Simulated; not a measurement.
# Si4H15+: geometry at several levels, part 2 of 3

Wanted for Si4H15+: geometry at several levels. Charge +1.

Gaussian bases. Earlier steps stand in the parts before.

**5. Relaxation, LDA/def2-SVP**

input.yaml

```yaml
crystal:
  periodic: [false, false, false]
  atoms:
    - { symbol: Si, position_ang: [-0.42814948, 0.23194799, -1.73787959] }
    - { symbol: Si, position_ang: [1.46718978, 0.88539229, 0.80936557] }
    - { symbol: Si, position_ang: [1.28786728, -3.30495384, -0.45897955] }
    - { symbol: Si, position_ang: [-2.31919145, 2.19706284, 1.34801837] }
    - { symbol: H, position_ang: [0.53293441, -0.54785421, -2.56892931] }
    - { symbol: H, position_ang: [-0.85904563, 1.55528338, -2.27359791] }
    - { symbol: H, position_ang: [-1.4348412, -0.54437981, -0.9600942] }
    - { symbol: H, position_ang: [0.56433178, 0.76514975, -0.55476575] }
    - { symbol: H, position_ang: [0.87985933, -0.12895534, 1.72489802] }
    - { symbol: H, position_ang: [1.18065873, 2.31847915, 1.1137287] }
    - { symbol: H, position_ang: [2.80430577, 0.5805264, 0.22252229] }
    - { symbol: H, position_ang: [1.30642702, -1.79699621, -0.2646876] }
    - { symbol: H, position_ang: [2.42962721, -3.87993619, 0.31973898] }
    - { symbol: H, position_ang: [1.43030044, -3.55172813, -1.93126464] }
    - { symbol: H, position_ang: [-0.03702949, -3.79468546, 0.04372802] }
    - { symbol: H, position_ang: [-2.09053893, 2.42621535, -0.12575267] }
    - { symbol: H, position_ang: [-1.38878315, 1.07220056, 1.74581625] }
    - { symbol: H, position_ang: [-3.73434642, 1.77703257, 1.58890426] }
    - { symbol: H, position_ang: [-1.93581599, 3.42993891, 2.10704077] }
total_charge: 1
basis:
  gaussian: { orbitals: def2-SVP }
hamiltonian:
  xc: lda
relax:
  f_tol: 0.004
  max_steps: 150
```

Launch:

```console
$ dft run input.yaml --threads 4 --pin off --max-ram 10240MiB --backend cpu --events-out ev --progress --plain --runs-dir out
```

The program printed:

```text
Warning: RAYON_NUM_THREADS=4 ignored (pool sized by the plan → 4); use --threads N
The last accepted step is kept in <dir> (removed where the run ends without a failure and the disk answers)
Engine: dft, x86_64-unknown-linux-gnu
Functional definition: SPW92
  exchange = slater_x
  correlation = pw_c
1654 factors; their error is unknown
mean field evaluation 1: about -31600.7210 eV, gradient 2.5e1 eV
mean field evaluation 2: about -31602.6115 eV, gradient 1.5e1 eV
mean field evaluation 4: about -31603.5390 eV, gradient 2.3e-1 eV
mean field evaluation 8: about -31603.4046 eV, gradient 1.9e-1 eV
mean field -31603.40467611 eV, -1161.4037002898 hartree, gradient 4.8e-5 eV, S^2 0.000000; 0 other end points of the search recorded, 0 dependent functions left out
the calculation of the forces begins
reference -31603.40472565 eV, -1161.4037021104 hartree; 35, 35 occupied and 112, 112 virtual orbitals, 1654 factors
relax step   1: F+E_penalty+E_count = -31603.40467611 eV  Δ(F+E_penalty+E_count) = +0.000e0 eV  max|allowed force component| = 1.578e-1 eV/Å  Δτ_max = 0.0000 Å  (23 SCF iters, accepted)
these checks for a lower state are left out or cut short: starts, cluster_reference, orbital_swaps, neighbouring_geometries, increment
1654 factors; their error is unknown
mean field evaluation 16: about -31603.5536 eV, gradient 3.8e0 eV
mean field -31603.44590718 eV, -1161.4052155038 hartree, gradient 7.8e-6 eV, S^2 0.000000; 0 other end points of the search recorded, 0 dependent functions left out
the calculation of the forces begins
reference -31603.44595559 eV, -1161.4052172830 hartree; 35, 35 occupied and 112, 112 virtual orbitals, 1654 factors
relax step   2: F+E_penalty+E_count = -31603.44590718 eV  Δ(F+E_penalty+E_count) = -4.123e-2 eV  max|allowed force component| = 9.651e-2 eV/Å  Δτ_max = 0.1910 Å  (25 SCF iters, accepted)
these checks for a lower state are left out or cut short: starts, cluster_reference, orbital_swaps, neighbouring_geometries, increment
1654 factors; their error is unknown
mean field -31603.45227308 eV, -1161.4054494462 hartree, gradient 8.6e-6 eV, S^2 0.000000; 0 other end points of the search recorded, 0 dependent functions left out
the calculation of the forces begins
reference -31603.45232115 eV, -1161.4054512130 hartree; 35, 35 occupied and 112, 112 virtual orbitals, 1654 factors
relax step   3: F+E_penalty+E_count = -31603.45227308 eV  Δ(F+E_penalty+E_count) = -6.366e-3 eV  max|allowed force component| = 8.095e-2 eV/Å  Δτ_max = 0.0892 Å  (27 SCF iters, accepted)
[... from here on, the SCF cycles and remarks between the steps are left out ...]
relax step   4: F+E_penalty+E_count = -31603.45642025 eV  Δ(F+E_penalty+E_count) = -4.147e-3 eV  max|allowed force component| = 7.396e-2 eV/Å  Δτ_max = 0.0479 Å  (26 SCF iters, accepted)
relax step   5: F+E_penalty+E_count = -31603.46818763 eV  Δ(F+E_penalty+E_count) = -1.177e-2 eV  max|allowed force component| = 7.504e-2 eV/Å  Δτ_max = 0.1379 Å  (25 SCF iters, accepted)
relax step   6: F+E_penalty+E_count = -31603.46424545 eV  Δ(F+E_penalty+E_count) = +3.942e-3 eV  max|allowed force component| = 1.547e-1 eV/Å  Δτ_max = 0.1952 Å  (26 SCF iters, rejected (line search))
relax step   7: F+E_penalty+E_count = -31603.46405093 eV  Δ(F+E_penalty+E_count) = +4.137e-3 eV  max|allowed force component| = 3.561e-1 eV/Å  Δτ_max = 0.0976 Å  (26 SCF iters, rejected (line search))
relax step   8: F+E_penalty+E_count = -31603.47232361 eV  Δ(F+E_penalty+E_count) = -4.136e-3 eV  max|allowed force component| = 2.466e-2 eV/Å  Δτ_max = 0.0488 Å  (27 SCF iters, accepted)
relax step   9: F+E_penalty+E_count = -31603.47640108 eV  Δ(F+E_penalty+E_count) = -4.077e-3 eV  max|allowed force component| = 3.299e-2 eV/Å  Δτ_max = 0.0978 Å  (25 SCF iters, accepted)
relax step  10: F+E_penalty+E_count = -31603.47753479 eV  Δ(F+E_penalty+E_count) = -1.134e-3 eV  max|allowed force component| = 4.446e-2 eV/Å  Δτ_max = 0.0518 Å  (26 SCF iters, accepted)
relax step  11: F+E_penalty+E_count = -31603.48017224 eV  Δ(F+E_penalty+E_count) = -2.637e-3 eV  max|allowed force component| = 6.363e-2 eV/Å  Δτ_max = 0.0949 Å  (27 SCF iters, accepted)
relax step  12: F+E_penalty+E_count = -31603.47952547 eV  Δ(F+E_penalty+E_count) = +6.468e-4 eV  max|allowed force component| = 2.423e-1 eV/Å  Δτ_max = 0.1946 Å  (24 SCF iters, rejected (line search))
relax step  13: F+E_penalty+E_count = -31603.48511341 eV  Δ(F+E_penalty+E_count) = -4.941e-3 eV  max|allowed force component| = 8.012e-2 eV/Å  Δτ_max = 0.0940 Å  (25 SCF iters, accepted)
relax step  14: F+E_penalty+E_count = -31603.48981886 eV  Δ(F+E_penalty+E_count) = -4.705e-3 eV  max|allowed force component| = 6.457e-2 eV/Å  Δτ_max = 0.0974 Å  (25 SCF iters, accepted)
relax step  15: F+E_penalty+E_count = -31603.49425182 eV  Δ(F+E_penalty+E_count) = -4.433e-3 eV  max|allowed force component| = 1.316e-1 eV/Å  Δτ_max = 0.1463 Å  (25 SCF iters, accepted)
relax step  16: F+E_penalty+E_count = -31603.49561869 eV  Δ(F+E_penalty+E_count) = -1.367e-3 eV  max|allowed force component| = 1.672e-1 eV/Å  Δτ_max = 0.1230 Å  (25 SCF iters, accepted)
relax step  17: F+E_penalty+E_count = -31603.49966782 eV  Δ(F+E_penalty+E_count) = -4.049e-3 eV  max|allowed force component| = 1.177e-1 eV/Å  Δτ_max = 0.0492 Å  (26 SCF iters, accepted)
relax step  18: F+E_penalty+E_count = -31603.50558546 eV  Δ(F+E_penalty+E_count) = -5.918e-3 eV  max|allowed force component| = 6.460e-2 eV/Å  Δτ_max = 0.1042 Å  (25 SCF iters, accepted)
relax step  19: F+E_penalty+E_count = -31603.51349089 eV  Δ(F+E_penalty+E_count) = -7.905e-3 eV  max|allowed force component| = 1.415e-1 eV/Å  Δτ_max = 0.1952 Å  (24 SCF iters, accepted)
relax step  20: F+E_penalty+E_count = -31603.51521470 eV  Δ(F+E_penalty+E_count) = -1.724e-3 eV  max|allowed force component| = 1.706e-1 eV/Å  Δτ_max = 0.1077 Å  (25 SCF iters, accepted)
relax step  21: F+E_penalty+E_count = -31603.51833539 eV  Δ(F+E_penalty+E_count) = -3.121e-3 eV  max|allowed force component| = 9.119e-2 eV/Å  Δτ_max = 0.0399 Å  (26 SCF iters, accepted)
relax step  22: F+E_penalty+E_count = -31603.51875752 eV  Δ(F+E_penalty+E_count) = -4.221e-4 eV  max|allowed force component| = 1.409e-1 eV/Å  Δτ_max = 0.0468 Å  (25 SCF iters, accepted)
relax step  23: F+E_penalty+E_count = -31603.52046455 eV  Δ(F+E_penalty+E_count) = -1.707e-3 eV  max|allowed force component| = 8.323e-3 eV/Å  Δτ_max = 0.0289 Å  (27 SCF iters, accepted)
relax step  24: F+E_penalty+E_count = -31603.52081737 eV  Δ(F+E_penalty+E_count) = -3.528e-4 eV  max|allowed force component| = 2.504e-3 eV/Å  Δτ_max = 0.0293 Å  (26 SCF iters, accepted)
relax step  25: F+E_penalty+E_count = -31603.52092379 eV  Δ(F+E_penalty+E_count) = -1.064e-4 eV  max|allowed force component| = 1.322e-1 eV/Å  Δτ_max = 0.1981 Å  (25 SCF iters, accepted)
relax step  26: F+E_penalty+E_count = -31603.52214108 eV  Δ(F+E_penalty+E_count) = -1.217e-3 eV  max|allowed force component| = 3.403e-2 eV/Å  Δτ_max = 0.0499 Å  (26 SCF iters, accepted)
relax step  27: F+E_penalty+E_count = -31603.52266662 eV  Δ(F+E_penalty+E_count) = -5.255e-4 eV  max|allowed force component| = 1.073e-2 eV/Å  Δτ_max = 0.0340 Å  (26 SCF iters, accepted)
relax step  28: F+E_penalty+E_count = -31603.52373082 eV  Δ(F+E_penalty+E_count) = -1.064e-3 eV  max|allowed force component| = 1.177e-1 eV/Å  Δτ_max = 0.1955 Å  (25 SCF iters, accepted)
relax step  29: F+E_penalty+E_count = -31603.52486431 eV  Δ(F+E_penalty+E_count) = -1.133e-3 eV  max|allowed force component| = 6.350e-2 eV/Å  Δτ_max = 0.0205 Å  (26 SCF iters, accepted)
relax step  30: F+E_penalty+E_count = -31603.52590652 eV  Δ(F+E_penalty+E_count) = -1.042e-3 eV  max|allowed force component| = 4.232e-3 eV/Å  Δτ_max = 0.0314 Å  (26 SCF iters, accepted)
relax step  31: F+E_penalty+E_count = -31603.52675502 eV  Δ(F+E_penalty+E_count) = -8.485e-4 eV  max|allowed force component| = 4.358e-2 eV/Å  Δτ_max = 0.1091 Å  (25 SCF iters, accepted)
relax step  32: F+E_penalty+E_count = -31603.52715033 eV  Δ(F+E_penalty+E_count) = -3.953e-4 eV  max|allowed force component| = 2.178e-2 eV/Å  Δτ_max = 0.0227 Å  (26 SCF iters, accepted)
relax step  33: F+E_penalty+E_count = -31603.52735875 eV  Δ(F+E_penalty+E_count) = -2.084e-4 eV  max|allowed force component| = 7.403e-3 eV/Å  Δτ_max = 0.0248 Å  (26 SCF iters, accepted)
relax step  34: F+E_penalty+E_count = -31603.52758859 eV  Δ(F+E_penalty+E_count) = -2.298e-4 eV  max|allowed force component| = 1.575e-2 eV/Å  Δτ_max = 0.0411 Å  (26 SCF iters, accepted)
relax step  35: F+E_penalty+E_count = -31603.52776389 eV  Δ(F+E_penalty+E_count) = -1.753e-4 eV  max|allowed force component| = 5.641e-2 eV/Å  Δτ_max = 0.0748 Å  (26 SCF iters, accepted)
relax step  36: F+E_penalty+E_count = -31603.52809201 eV  Δ(F+E_penalty+E_count) = -3.281e-4 eV  max|allowed force component| = 3.769e-2 eV/Å  Δτ_max = 0.0156 Å  (27 SCF iters, accepted)
relax step  37: F+E_penalty+E_count = -31603.52871099 eV  Δ(F+E_penalty+E_count) = -6.190e-4 eV  max|allowed force component| = 2.054e-2 eV/Å  Δτ_max = 0.0476 Å  (26 SCF iters, accepted)
relax step  38: F+E_penalty+E_count = -31603.52880746 eV  Δ(F+E_penalty+E_count) = -9.647e-5 eV  max|allowed force component| = 1.298e-1 eV/Å  Δτ_max = 0.1603 Å  (25 SCF iters, accepted)
relax step  39: F+E_penalty+E_count = -31603.52989742 eV  Δ(F+E_penalty+E_count) = -1.090e-3 eV  max|allowed force component| = 5.732e-2 eV/Å  Δτ_max = 0.0196 Å  (27 SCF iters, accepted)
relax step  40: F+E_penalty+E_count = -31603.53078274 eV  Δ(F+E_penalty+E_count) = -8.853e-4 eV  max|allowed force component| = 4.299e-3 eV/Å  Δτ_max = 0.0430 Å  (26 SCF iters, accepted)
relax step  41: F+E_penalty+E_count = -31603.53197589 eV  Δ(F+E_penalty+E_count) = -1.193e-3 eV  max|allowed force component| = 7.813e-2 eV/Å  Δτ_max = 0.1690 Å  (25 SCF iters, accepted)
relax step  42: F+E_penalty+E_count = -31603.53257314 eV  Δ(F+E_penalty+E_count) = -5.973e-4 eV  max|allowed force component| = 7.404e-2 eV/Å  Δτ_max = 0.0835 Å  (26 SCF iters, accepted)
relax step  43: F+E_penalty+E_count = -31603.53322697 eV  Δ(F+E_penalty+E_count) = -6.538e-4 eV  max|allowed force component| = 4.202e-2 eV/Å  Δτ_max = 0.0273 Å  (26 SCF iters, accepted)
relax step  44: F+E_penalty+E_count = -31603.53374790 eV  Δ(F+E_penalty+E_count) = -5.209e-4 eV  max|allowed force component| = 1.532e-2 eV/Å  Δτ_max = 0.0614 Å  (26 SCF iters, accepted)
relax step  45: F+E_penalty+E_count = -31603.53416467 eV  Δ(F+E_penalty+E_count) = -4.168e-4 eV  max|allowed force component| = 2.726e-2 eV/Å  Δτ_max = 0.0711 Å  (26 SCF iters, accepted)
relax step  46: F+E_penalty+E_count = -31603.53441775 eV  Δ(F+E_penalty+E_count) = -2.531e-4 eV  max|allowed force component| = 5.567e-2 eV/Å  Δτ_max = 0.1051 Å  (25 SCF iters, accepted)
relax step  47: F+E_penalty+E_count = -31603.53492196 eV  Δ(F+E_penalty+E_count) = -5.042e-4 eV  max|allowed force component| = 3.350e-2 eV/Å  Δτ_max = 0.0153 Å  (21 SCF iters, accepted)
relax step  48: F+E_penalty+E_count = -31603.53617866 eV  Δ(F+E_penalty+E_count) = -1.257e-3 eV  max|allowed force component| = 3.648e-2 eV/Å  Δτ_max = 0.0723 Å  (26 SCF iters, accepted)
relax step  49: F+E_penalty+E_count = -31603.53594703 eV  Δ(F+E_penalty+E_count) = +2.316e-4 eV  max|allowed force component| = 1.912e-1 eV/Å  Δτ_max = 0.1956 Å  (25 SCF iters, rejected (line search))
relax step  50: F+E_penalty+E_count = -31603.51827898 eV  Δ(F+E_penalty+E_count) = +1.790e-2 eV  max|allowed force component| = 3.809e-1 eV/Å  Δτ_max = 0.0978 Å  (27 SCF iters, rejected (line search))
relax step  51: F+E_penalty+E_count = -31603.53701716 eV  Δ(F+E_penalty+E_count) = -8.385e-4 eV  max|allowed force component| = 5.817e-3 eV/Å  Δτ_max = 0.0489 Å  (26 SCF iters, accepted)
relax step  52: F+E_penalty+E_count = -31603.53847378 eV  Δ(F+E_penalty+E_count) = -1.457e-3 eV  max|allowed force component| = 3.616e-2 eV/Å  Δτ_max = 0.0975 Å  (26 SCF iters, accepted)
relax step  53: F+E_penalty+E_count = -31603.53912292 eV  Δ(F+E_penalty+E_count) = -6.491e-4 eV  max|allowed force component| = 1.057e-1 eV/Å  Δτ_max = 0.1465 Å  (25 SCF iters, accepted)
relax step  54: F+E_penalty+E_count = -31603.54005610 eV  Δ(F+E_penalty+E_count) = -9.332e-4 eV  max|allowed force component| = 5.846e-2 eV/Å  Δτ_max = 0.0210 Å  (28 SCF iters, accepted)
relax step  55: F+E_penalty+E_count = -31603.54070103 eV  Δ(F+E_penalty+E_count) = -6.449e-4 eV  max|allowed force component| = 4.728e-3 eV/Å  Δτ_max = 0.0269 Å  (26 SCF iters, accepted)
relax step  56: F+E_penalty+E_count = -31603.54082327 eV  Δ(F+E_penalty+E_count) = -1.222e-4 eV  max|allowed force component| = 2.736e-3 eV/Å  Δτ_max = 0.0172 Å  (20 SCF iters, accepted)
relax step  57: F+E_penalty+E_count = -31603.54092218 eV  Δ(F+E_penalty+E_count) = -9.892e-5 eV  max|allowed force component| = 2.553e-2 eV/Å  Δτ_max = 0.0669 Å  (26 SCF iters, accepted)
relax step  58: F+E_penalty+E_count = -31603.54099482 eV  Δ(F+E_penalty+E_count) = -7.264e-5 eV  max|allowed force component| = 9.265e-3 eV/Å  Δτ_max = 0.0108 Å  (20 SCF iters, accepted)
relax step  59: F+E_penalty+E_count = -31603.54101046 eV  Δ(F+E_penalty+E_count) = -1.563e-5 eV  max|allowed force component| = 3.877e-3 eV/Å  Δτ_max = 0.0024 Å  (20 SCF iters, accepted)
these checks for a lower state are left out or cut short: starts, cluster_reference, orbital_swaps, neighbouring_geometries, increment
1654 factors; their error is unknown
mean field -31603.54101903 eV, -1161.4087107998 hartree, gradient 1.4e-5 eV, S^2 0.000000; 0 other end points of the search recorded, 0 dependent functions left out
the calculation of the forces begins
reference -31603.54106643 eV, -1161.4087125419 hartree; 35, 35 occupied and 112, 112 virtual orbitals, 1654 factors
relax step  60: F+E_penalty+E_count = -31603.54101903 eV  Δ(F+E_penalty+E_count) = -8.573e-6 eV  max|allowed force component| = 1.488e-3 eV/Å  Δτ_max = 0.0064 Å  (20 SCF iters, accepted)
1654 factors; their error is unknown
mean field -31603.54101903 eV, -1161.4087107998 hartree, gradient 1.4e-5 eV, S^2 0.000000; 1 other end points of the search recorded, 0 dependent functions left out
the calculation of the forces begins
reference -31603.54106643 eV, -1161.4087125419 hartree; 35, 35 occupied and 112, 112 virtual orbitals, 1654 factors
Total energy: -31603.54106643 eV, -1161.4087125419 hartree
Atom 0 at    -0.238642     0.158737    -1.752375 Å, force    -0.000028     0.000017     0.000029 eV/Å
Atom 1 at     1.185187     0.753029     0.813219 Å, force    -0.000231    -0.000474    -0.000870 eV/Å
Atom 2 at     1.212575    -2.931990    -0.505822 Å, force    -0.001488     0.000320     0.001174 eV/Å
Atom 3 at    -2.184196     1.997173     1.428128 Å, force     0.000279     0.000475     0.000176 eV/Å
Atom 4 at     0.773999    -0.299981    -2.753849 Å, force    -0.000003     0.000151    -0.000016 eV/Å
Atom 5 at    -1.055673     1.356932    -2.119148 Å, force    -0.000023     0.000071    -0.000023 eV/Å
Atom 6 at    -0.925979    -0.905239    -0.960504 Å, force    -0.000303     0.000042    -0.000171 eV/Å
Atom 7 at     0.802222     0.929860    -0.762709 Å, force     0.000216     0.000096     0.000164 eV/Å
Atom 8 at     0.366425    -0.357717     1.380129 Å, force     0.000237     0.000025     0.000227 eV/Å
Atom 9 at     0.821202     2.143976     1.233708 Å, force     0.000256    -0.000023     0.000307 eV/Å
Atom 10 at     2.640892     0.478336     0.603110 Å, force     0.000055    -0.000144     0.000392 eV/Å
Atom 11 at     1.708477    -1.494105    -0.606908 Å, force     0.000410     0.000900    -0.000358 eV/Å
Atom 12 at     2.380995    -3.814893    -0.193743 Å, force     0.001232    -0.000593     0.000148 eV/Å
Atom 13 at     0.572484    -3.253970    -1.826391 Å, force    -0.000512    -0.000353    -0.000634 eV/Å
Atom 14 at     0.180289    -2.942104     0.589305 Å, force     0.000503    -0.000279    -0.000300 eV/Å
Atom 15 at    -1.519492     1.181968     0.322738 Å, force    -0.000097    -0.000032     0.000138 eV/Å
Atom 16 at    -1.635733     1.461500     2.721250 Å, force    -0.000033     0.000218    -0.000008 eV/Å
Atom 17 at    -3.665181     1.804324     1.314378 Å, force    -0.000280    -0.000239    -0.000225 eV/Å
Atom 18 at    -1.764089     3.423905     1.223293 Å, force    -0.000191    -0.000180    -0.000153 eV/Å
Dipole moment:     0.263368     0.251270    -0.263338 e Å
```

It took 2.5 min on 4 threads of Intel Xeon at 2.50GHz (Skylake/Cascade Lake), shared host; peak memory 0.22 GiB.

The steps of the relaxation:

| step | E - E(step 1) (eV) | largest force component (eV/Å) |
| --- | --- | --- |
| 1 | 0.0000 | 0.1578 |
| 2 | -0.0412 | 0.0965 |
| 3 | -0.0476 | 0.0809 |
| 4 | -0.0517 | 0.0740 |
| 5 | -0.0635 | 0.0750 |
| 6 | -0.0596 | 0.1547 |
| 7 | -0.0594 | 0.3561 |
| 8 | -0.0676 | 0.0247 |
| 9 | -0.0717 | 0.0330 |
| 10 | -0.0729 | 0.0445 |
| 11 | -0.0755 | 0.0636 |
| 12 | -0.0748 | 0.2423 |
| 13 | -0.0804 | 0.0801 |
| 14 | -0.0851 | 0.0646 |
| 15 | -0.0896 | 0.1316 |
| 16 | -0.0909 | 0.1672 |
| 17 | -0.0950 | 0.1177 |
| 18 | -0.1009 | 0.0646 |
| 19 | -0.1088 | 0.1415 |
| 20 | -0.1105 | 0.1706 |
| 21 | -0.1137 | 0.0912 |
| 22 | -0.1141 | 0.1409 |
| 23 | -0.1158 | 0.0083 |
| 24 | -0.1161 | 0.0025 |
| 25 | -0.1162 | 0.1322 |
| 26 | -0.1175 | 0.0340 |
| 27 | -0.1180 | 0.0107 |
| 28 | -0.1191 | 0.1177 |
| 29 | -0.1202 | 0.0635 |
| 30 | -0.1212 | 0.0042 |
| 31 | -0.1221 | 0.0436 |
| 32 | -0.1225 | 0.0218 |
| 33 | -0.1227 | 0.0074 |
| 34 | -0.1229 | 0.0157 |
| 35 | -0.1231 | 0.0564 |
| 36 | -0.1234 | 0.0377 |
| 37 | -0.1240 | 0.0205 |
| 38 | -0.1241 | 0.1298 |
| 39 | -0.1252 | 0.0573 |
| 40 | -0.1261 | 0.0043 |
| 41 | -0.1273 | 0.0781 |
| 42 | -0.1279 | 0.0740 |
| 43 | -0.1286 | 0.0420 |
| 44 | -0.1291 | 0.0153 |
| 45 | -0.1295 | 0.0273 |
| 46 | -0.1297 | 0.0557 |
| 47 | -0.1302 | 0.0335 |
| 48 | -0.1315 | 0.0365 |
| 49 | -0.1313 | 0.1912 |
| 50 | -0.1136 | 0.3809 |
| 51 | -0.1323 | 0.0058 |
| 52 | -0.1338 | 0.0362 |
| 53 | -0.1344 | 0.1057 |
| 54 | -0.1354 | 0.0585 |
| 55 | -0.1360 | 0.0047 |
| 56 | -0.1361 | 0.0027 |
| 57 | -0.1362 | 0.0255 |
| 58 | -0.1363 | 0.0093 |
| 59 | -0.1363 | 0.0039 |
| 60 | -0.1363 | 0.0015 |

Step 1 is the start. Steps 6, 7, 12, 49, 50 were tried and not accepted.

Before: Bond lengths (14 of 16 bonds, heavy atoms first): Si1–H5 1.491 Å, Si1–H6 1.491 Å, Si1–H7 1.490 Å, Si1–H8 1.634 Å, Si2–H8 1.640 Å, Si2–H9 1.487 Å, Si2–H10 1.493 Å, Si2–H11 1.492 Å, Si3–H12 1.521 Å, Si3–H13 1.497 Å, Si3–H14 1.500 Å, Si3–H15 1.499 Å, Si4–H16 1.509 Å, Si4–H17 1.513 Å. Angles (14 of 25 angles, heavy atoms first): Si1–H8–Si2 163.9°, H5–Si1–H6 116.8°, H5–Si1–H7 117.0°, H5–Si1–H8 100.5°, H6–Si1–H7 117.0°, H6–Si1–H8 98.4°, H7–Si1–H8 101.7°, H8–Si2–H9 104.2°, H8–Si2–H10 97.7°, H8–Si2–H11 98.7°, H9–Si2–H10 117.0°, H9–Si2–H11 117.2°, H10–Si2–H11 116.6°, H12–Si3–H13 107.8°.

After: Bond lengths (14 of 16 bonds, heavy atoms first): Si1–H5 1.496 Å, Si1–H6 1.496 Å, Si1–H7 1.494 Å, Si1–H8 1.630 Å, Si2–H8 1.631 Å, Si2–H9 1.492 Å, Si2–H10 1.498 Å, Si2–H11 1.496 Å, Si3–H12 1.524 Å, Si3–H13 1.497 Å, Si3–H14 1.502 Å, Si3–H15 1.505 Å, Si4–H16 1.526 Å, Si4–H17 1.503 Å. Angles (14 of 25 angles, heavy atoms first): Si1–H8–Si2 133.2°, H5–Si1–H6 116.8°, H5–Si1–H7 116.6°, H5–Si1–H8 96.8°, H6–Si1–H7 116.7°, H6–Si1–H8 96.8°, H7–Si1–H8 108.0°, H8–Si2–H9 108.6°, H8–Si2–H10 96.5°, H8–Si2–H11 96.5°, H9–Si2–H10 116.8°, H9–Si2–H11 116.8°, H10–Si2–H11 116.5°, H12–Si3–H13 108.4°.

[end of part 2 of 3]
